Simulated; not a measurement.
**BClH₄SSi with the probe Na+: a probe moved round a molecule**

Aim: map the energy of BClH₄SSi (SMILES [SiH3]SBCl) with the probe Na+ over two coordinates, and find its wells, ridges and stiffness.

Computed with an electronic-structure code. Level: RKS B3LYP-D4/def2-SVP.

### Step 1. The system as given

SMILES `[SiH3]SBCl`, 8 atoms, charge 0, spin multiplicity 1.

Atoms are counted from 1 here; the program's logs count them from 0.

Bond lengths: Si1–S2 2.191 Å, Si1–H5 1.500 Å, Si1–H6 1.500 Å, Si1–H7 1.500 Å, S2–B3 1.793 Å, B3–Cl4 1.766 Å, B3–H8 1.211 Å. Angles: S2–Si1–H5 110.7°, S2–Si1–H6 104.0°, S2–Si1–H7 110.7°, H5–Si1–H6 110.1°, H5–Si1–H7 111.0°, H6–Si1–H7 110.1°, Si1–S2–B3 102.5°, S2–B3–Cl4 123.7°, S2–B3–H8 117.7°, Cl4–B3–H8 118.6°.

Geometry (Å):

```xyz
8
BClH4SSi
Si   -0.0166    1.3111    0.3207
S     1.3372   -0.2724   -0.3592
B     0.2503   -1.6948   -0.4649
Cl   -1.4709   -1.6443   -0.0747
H    -0.5886    0.9784    1.6666
H     0.8630    2.5227    0.4192
H    -1.1064    1.5449   -0.6826
H     0.7320   -2.7456   -0.8251
```

This geometry comes from a loose relaxation at PBE in a small basis, which is not shown.

### Step 2. Relaxing the molecule

Contents of input.yaml:

```yaml
crystal:
  periodic: [false, false, false]
  atoms:
    - { symbol: Si, position_ang: [-0.016557, 1.311116, 0.32071] }
    - { symbol: S, position_ang: [1.337201, -0.272409, -0.359222] }
    - { symbol: B, position_ang: [0.250257, -1.694791, -0.464922] }
    - { symbol: Cl, position_ang: [-1.470887, -1.644335, -0.074671] }
    - { symbol: H, position_ang: [-0.588594, 0.978374, 1.666602] }
    - { symbol: H, position_ang: [0.862972, 2.522656, 0.419157] }
    - { symbol: H, position_ang: [-1.106423, 1.544938, -0.682565] }
    - { symbol: H, position_ang: [0.732031, -2.74555, -0.825089] }
basis:
  gaussian: { orbitals: def2-SVP }
hamiltonian:
  xc: { name: B3LYP }
  dispersion: d4
output:
  forces: true
relax:
  f_tol: 0.003
  max_steps: 120
```

Run with:

```
> dft run input.yaml --threads 1 --pin off --max-ram 2560MiB --backend cpu --events-out ev --progress --plain --runs-dir out
```

What it wrote, cut to the lines that bear on the results:

```text
Warning: RAYON_NUM_THREADS=1 ignored (pool sized by the plan → 1); use --threads N
[...]
Functional definition: B3LYP
[...]
905 factors; integrals over basis functions are off by at most 3.6e-4 eV
[...]
mean field -31970.49497899 eV, -1174.8940200980 hartree, gradient 4.0e-5 eV, S^2 0.000000; 0 other end points of the search recorded, 0 dependent functions left out
[...]
reference -31970.49522814 eV, -1174.8940292541 hartree; 28, 28 occupied and 60, 60 virtual orbitals, 905 factors
relax step   1: F+E_penalty+E_count = -31970.86372751 eV  Δ(F+E_penalty+E_count) = +0.000e0 eV  max|allowed force component| = 2.284e-1 eV/Å  Δτ_max = 0.0000 Å  (25 SCF iters, accepted)
[...]
relax step   5: F+E_penalty+E_count = -31970.87171548 eV  Δ(F+E_penalty+E_count) = -1.019e-4 eV  max|allowed force component| = 6.980e-3 eV/Å  Δτ_max = 0.0039 Å  (22 SCF iters, accepted)
[...]
relax step   6: F+E_penalty+E_count = -31970.87171746 eV  Δ(F+E_penalty+E_count) = -1.981e-6 eV  max|allowed force component| = 2.101e-3 eV/Å  Δτ_max = 0.0011 Å  (20 SCF iters, accepted)
905 factors; integrals over basis functions are off by at most 3.4e-4 eV
mean field -31970.50450529 eV, -1174.8943701832 hartree, gradient 5.4e-5 eV, S^2 0.000000; 1 other end points of the search recorded, 0 dependent functions left out
[...]
reference -31970.50475410 eV, -1174.8943793269 hartree; 28, 28 occupied and 60, 60 virtual orbitals, 905 factors
Total energy: -31970.87196627 eV, -1174.9078741251 hartree
Atom 0 at    -0.016642     1.321247     0.323158 Å, force     0.000151    -0.000062    -0.000060 eV/Å
Atom 1 at     1.319924    -0.272721    -0.356167 Å, force     0.000209    -0.000159    -0.000230 eV/Å
Atom 2 at     0.249106    -1.703350    -0.466668 Å, force    -0.000475     0.002101     0.000587 eV/Å
Atom 3 at    -1.473150    -1.678289    -0.081498 Å, force    -0.000335    -0.000970    -0.000193 eV/Å
Atom 4 at    -0.585270     0.997696     1.657188 Å, force     0.000007    -0.000249     0.000200 eV/Å
Atom 5 at     0.865574     2.514889     0.417217 Å, force     0.000347    -0.000232    -0.000039 eV/Å
Atom 6 at    -1.097266     1.559403    -0.668396 Å, force    -0.000135    -0.000100    -0.000273 eV/Å
Atom 7 at     0.737724    -2.738876    -0.824834 Å, force     0.000230    -0.000327     0.000008 eV/Å
Dipole moment:    -0.069849     0.185767     0.060273 e Å
```

Wall time 45 s (1 thread of Arm Neoverse N1, shared host); peak memory 0.17 GiB.

Relaxation path:

```
step  energy from step 1 (eV)  largest force component (eV/Å)
   1                   0.0000                          0.2284
   2                  -0.0063                          0.0765
   3                  -0.0079                          0.0280
   4                  -0.0079                          0.0348
   5                  -0.0080                          0.0070
   6                  -0.0080                          0.0021
```

Bonds that changed most:

```
  bond  before (Å)  after (Å)  change (Å)
Si1–H5       1.500      1.486      -0.014
Si1–H7       1.500      1.486      -0.014
Si1–H6       1.500      1.487      -0.013
 B3–H8       1.211      1.200      -0.011
Si1–S2       2.191      2.188      -0.003
 S2–B3       1.793      1.790      -0.003
B3–Cl4       1.766      1.765      -0.001
```

### Step 3. Setting up the map


The axes are (1) x of the probe's Na atom: 13 values from −6.42 Å; (2) z of the probe's Na atom: 9 values from −4.28 Å.

Nothing else is relaxed (molecule and probe rigid). Energies count from molecule and probe far apart, each relaxed in its own basis (no counterpoise correction). Points are written as (first, second).

The probe Na+ moves over a plane: the plane through the molecule's long axis and the normal of its main plane. The molecule is turned into the frame of its main axes, as the inputs below show.

Of the runs on the grid, 3 are shown in the steps below; the others differ only in the two coordinates.

### Step 4. Grid point (−3.21 Å, −3.21 Å)

Contents of input.yaml:

```yaml
crystal:
  periodic: [false, false, false]
  atoms:
    - { symbol: Si, position_ang: [-1.720813, 0.941697, 4.2e-05] }
    - { symbol: S, position_ang: [-0.839553, -1.061302, -8.9e-05] }
    - { symbol: B, position_ang: [0.923089, -0.747211, 0.000108] }
    - { symbol: Cl, position_ang: [1.637277, 0.866816, -6.2e-05] }
    - { symbol: H, position_ang: [-1.329317, 1.688421, -1.223392] }
    - { symbol: H, position_ang: [-3.1866, 0.689897, 0.000454] }
    - { symbol: H, position_ang: [-1.328666, 1.688465, 1.223237] }
    - { symbol: H, position_ang: [1.658137, -1.695394, 0.000383] }
    - { symbol: Na, position_ang: [-3.21, 0.0, -3.21] }
total_charge: 1
basis:
  gaussian: { orbitals: def2-SVP }
hamiltonian:
  xc: { name: B3LYP }
  dispersion: d4
output:
  forces: true
```

Run with:

```
> dft run input.yaml --threads 1 --pin off --max-ram 2560MiB --backend cpu --events-out ev --progress --plain --runs-dir out
```

What it wrote, cut to the lines that bear on the results:

```text
Warning: RAYON_NUM_THREADS=1 ignored (pool sized by the plan → 1); use --threads N
[...]
[... 1 set-up line as earlier in the session ...]
[...]
970 factors; integrals over basis functions are off by at most 1.3e-3 eV
[...]
mean field -36379.87862867 eV, -1336.9358804363 hartree, gradient 4.2e-5 eV, S^2 0.000000; 0 other end points of the search recorded, 0 dependent functions left out
[...]
reference -36379.87895806 eV, -1336.9358925412 hartree; 33, 33 occupied and 70, 70 virtual orbitals, 970 factors
Total energy: -36380.42653693 eV, -1336.9560156932 hartree
Atom 0 at    -1.720813     0.941697     0.000042 Å, force     0.487550    -0.071808     0.699442 eV/Å
Atom 1 at    -0.839553    -1.061302    -0.000089 Å, force    -0.628135     0.021786    -0.264741 eV/Å
Atom 2 at     0.923089    -0.747211     0.000108 Å, force     0.669190     0.265662    -0.029213 eV/Å
Atom 3 at     1.637277     0.866816    -0.000062 Å, force    -0.220627    -0.215436    -0.007636 eV/Å
Atom 4 at    -1.329317     1.688421    -1.223392 Å, force    -0.110254     0.014127    -0.274076 eV/Å
Atom 5 at    -3.186600     0.689897     0.000454 Å, force    -0.162488    -0.047993    -0.222303 eV/Å
Atom 6 at    -1.328666     1.688465     1.223237 Å, force    -0.093369     0.044364    -0.135673 eV/Å
Atom 7 at     1.658137    -1.695394     0.000383 Å, force    -0.100828     0.008666     0.006175 eV/Å
Atom 8 at    -3.210000     0.000000    -3.210000 Å, force     0.158962    -0.019368     0.228024 eV/Å
Dipole moment:    -2.302479     0.037699    -2.318880 e Å
```

Run time: 9.2 s. Hardware: 1 thread of Arm Neoverse N1, shared host; peak memory 0.21 GiB.

That is −37 kJ/mol from the zero.

### Step 5. Grid point (4.28 Å, 0.00 Å)

Changes to input.yaml since step 4:

```diff
@@ -11,3 +11,3 @@
     - { symbol: H, position_ang: [1.658137, -1.695394, 0.000383] }
-    - { symbol: Na, position_ang: [-3.21, 0.0, -3.21] }
+    - { symbol: Na, position_ang: [4.28, 0.0, 0.0] }
 total_charge: 1
```

Run with:

```
> dft run input.yaml --threads 1 --pin off --max-ram 2560MiB --backend cpu --events-out ev --progress --plain --runs-dir out
```

What it wrote, cut to the lines that bear on the results:

```text
Warning: RAYON_NUM_THREADS=1 ignored (pool sized by the plan → 1); use --threads N
[...]
[... 1 set-up line as earlier in the session ...]
[...]
972 factors; integrals over basis functions are off by at most 1.3e-3 eV
[...]
mean field -36380.34043607 eV, -1336.9528515450 hartree, gradient 2.6e-5 eV, S^2 0.000000; 0 other end points of the search recorded, 0 dependent functions left out
[...]
reference -36380.34076703 eV, -1336.9528637075 hartree; 33, 33 occupied and 70, 70 virtual orbitals, 972 factors
Total energy: -36380.76089569 eV, -1336.9683031512 hartree
Atom 0 at    -1.720813     0.941697     0.000042 Å, force    -0.580400     0.449725     0.000052 eV/Å
Atom 1 at    -0.839553    -1.061302    -0.000089 Å, force     0.842015    -0.036895     0.000190 eV/Å
Atom 2 at     0.923089    -0.747211     0.000108 Å, force    -1.200627    -0.912788     0.000026 eV/Å
Atom 3 at     1.637277     0.866816    -0.000062 Å, force     0.565793     0.709951    -0.000044 eV/Å
Atom 4 at    -1.329317     1.688421    -1.223392 Å, force     0.109847    -0.085564     0.003280 eV/Å
Atom 5 at    -3.186600     0.689897     0.000454 Å, force     0.105014    -0.063484    -0.000084 eV/Å
Atom 6 at    -1.328666     1.688465     1.223237 Å, force     0.109837    -0.085514    -0.003298 eV/Å
Atom 7 at     1.658137    -1.695394     0.000383 Å, force     0.167808     0.002083    -0.000132 eV/Å
Atom 8 at     4.280000     0.000000     0.000000 Å, force    -0.119289     0.022486     0.000011 eV/Å
Dipole moment:     2.828482    -0.002823     0.000015 e Å
```

Wall time 11 s (1 thread of Arm Neoverse N1, shared host); peak memory 0.21 GiB.

Energy on the map's scale: −69 kJ/mol.

### Step 6. Grid point (4.28 Å, −2.14 Å)

Changes to input.yaml since step 5:

```diff
@@ -11,3 +11,3 @@
     - { symbol: H, position_ang: [1.658137, -1.695394, 0.000383] }
-    - { symbol: Na, position_ang: [4.28, 0.0, 0.0] }
+    - { symbol: Na, position_ang: [4.28, 0.0, -2.14] }
 total_charge: 1
```

Run with:

```
> dft run input.yaml --threads 1 --pin off --max-ram 2560MiB --backend cpu --events-out ev --progress --plain --runs-dir out
```

What it wrote, cut to the lines that bear on the results:

```text
Warning: RAYON_NUM_THREADS=1 ignored (pool sized by the plan → 1); use --threads N
[...]
[... 1 set-up line as earlier in the session ...]
[...]
973 factors; integrals over basis functions are off by at most 1.3e-3 eV
[...]
mean field -36380.08420056 eV, -1336.9434350638 hartree, gradient 2.1e-5 eV, S^2 0.000000; 0 other end points of the search recorded, 0 dependent functions left out
[...]
reference -36380.08454385 eV, -1336.9434476795 hartree; 33, 33 occupied and 70, 70 virtual orbitals, 973 factors
Total energy: -36380.57580896 eV, -1336.9615013393 hartree
Atom 0 at    -1.720813     0.941697     0.000042 Å, force    -0.454547     0.334647     0.069464 eV/Å
Atom 1 at    -0.839553    -1.061302    -0.000089 Å, force     0.618248    -0.033563    -0.019645 eV/Å
Atom 2 at     0.923089    -0.747211     0.000108 Å, force    -0.835558    -0.641163     0.061248 eV/Å
Atom 3 at     1.637277     0.866816    -0.000062 Å, force     0.565876     0.442812    -0.242656 eV/Å
Atom 4 at    -1.329317     1.688421    -1.223392 Å, force     0.088303    -0.063502    -0.015335 eV/Å
Atom 5 at    -3.186600     0.689897     0.000454 Å, force     0.086559    -0.044953    -0.014570 eV/Å
Atom 6 at    -1.328666     1.688465     1.223237 Å, force     0.084581    -0.064682    -0.019004 eV/Å
Atom 7 at     1.658137    -1.695394     0.000383 Å, force     0.114921     0.004944    -0.056775 eV/Å
Atom 8 at     4.280000     0.000000    -2.140000 Å, force    -0.268383     0.065460     0.237274 eV/Å
Dipole moment:     3.060165     0.004558    -1.605689 e Å
```

It took 11 s on 1 thread of Arm Neoverse N1, shared host; peak memory 0.21 GiB.

That is −51 kJ/mol from the zero.

### Step 7. All points together

95 points were computed, and 22 have no value (skipped by design, atoms too close, or no result). Energies in kJ/mol, from molecule and probe far apart, each relaxed in its own basis (no counterpoise correction):

```
z of the probe's Na atom (Å) ↓, x of the probe's Na atom (Å) →  −6.42  −5.35  −4.28  −3.21  −2.14  −1.07  0.00  1.07  2.14  3.21  4.28  5.35  6.42
                                                          4.28     −1     −3     −8    −15    −25    −31   −31   −28   −24   −18   −12    −8    −5
                                                          3.21     −3    −10    −21    −37    −47    −52   −68   −62   −55   −44   −28   −15    −8
                                                          2.14     −8    −22    −38    −27     13     34   −17    −5   −29   −61   −51   −26   −12
                                                          1.07    −13    −36      3      –      –      –     –     –     –     –   −65   −38   −16
                                                          0.00    −16    −34      –      –      –      –     –     –     –     –   −69   −43   −18
                                                         −1.07    −13    −36      3      –      –      –     –     –     –     –   −65   −38   −16
                                                         −2.14     −8    −22    −38    −27     13     34   −17    −5   −29   −61   −51   −26   −12
                                                         −3.21     −3    −10    −21    −37    −47    −52   −68   −62   −55   −44   −28   −15    −8
                                                         −4.28     −1     −3     −8    −15    −25    −31   −31   −28   −24   −18   −12    −8    −5
```

The largest force on an atom (eV/Å) at each point:

| z of the probe's Na atom (Å) ↓, x of the probe's Na atom (Å) → | −6.42 | −5.35 | −4.28 | −3.21 | −2.14 | −1.07 | 0.00 | 1.07 | 2.14 | 3.21 | 4.28 | 5.35 | 6.42 |
| --- | --- | --- | --- | --- | --- | --- | --- | --- | --- | --- | --- | --- | --- |
| 4.28 | 0.38 | 0.44 | 0.49 | 0.54 | 0.58 | 0.59 | 0.55 | 0.49 | 0.46 | 0.50 | 0.46 | 0.38 | 0.32 |
| 3.21 | 0.50 | 0.63 | 0.75 | 0.86 | 1.46 | 1.41 | 0.95 | 0.75 | 0.92 | 0.90 | 0.72 | 0.53 | 0.40 |
| 2.14 | 0.66 | 0.94 | 1.54 | 1.84 | 3.29 | 3.49 | 1.93 | 2.43 | 1.91 | 1.52 | 1.05 | 0.72 | 0.50 |
| 1.07 | 0.82 | 1.31 | 1.98 | – | – | – | – | – | – | – | 1.38 | 0.87 | 0.57 |
| 0.00 | 0.90 | 1.55 | – | – | – | – | – | – | – | – | 1.51 | 0.93 | 0.60 |
| −1.07 | 0.82 | 1.31 | 1.98 | – | – | – | – | – | – | – | 1.38 | 0.87 | 0.57 |
| −2.14 | 0.66 | 0.94 | 1.53 | 1.84 | 3.29 | 3.49 | 1.93 | 2.43 | 1.91 | 1.52 | 1.05 | 0.72 | 0.50 |
| −3.21 | 0.50 | 0.63 | 0.75 | 0.86 | 1.46 | 1.41 | 0.95 | 0.75 | 0.92 | 0.90 | 0.72 | 0.53 | 0.40 |
| −4.28 | 0.38 | 0.44 | 0.49 | 0.54 | 0.58 | 0.59 | 0.55 | 0.49 | 0.46 | 0.50 | 0.46 | 0.38 | 0.32 |

### Step 8. Results

```
                                            quantity                                                                              value
                                        lowest point                              (4.28 Å, 0.00 Å) [nearest 1 Cl at 2.78 Å], −69 kJ/mol
highest computed point (blank points may lie higher)                                    (−1.07 Å, −2.14 Å), 103 kJ/mol above the lowest
                     largest force on an atom (eV/Å)  0.32 at (6.42 Å, −4.28 Å) to 3.49 at (−1.07 Å, −2.14 Å); 1.51 at the lowest point
                             time for the whole task                                                    16 min on 1 thread, shared host
```

The lowest computed point is at (4.28 Å, 0.00 Å) [nearest 1 Cl at 2.78 Å], −69 kJ/mol from molecule and probe far apart, each relaxed in its own basis (no counterpoise correction). The grid is coarse, so the true minimum lies between grid points and may sit elsewhere than the lowest one. The highest computed point, (−1.07 Å, −2.14 Å) [nearest 1 H at 1.94 Å], lies 103 kJ/mol above the lowest. Between some neighbouring points the energy changes steeply; a change of electronic state there was not ruled out. Without a counterpoise correction the wells come out somewhat too deep.
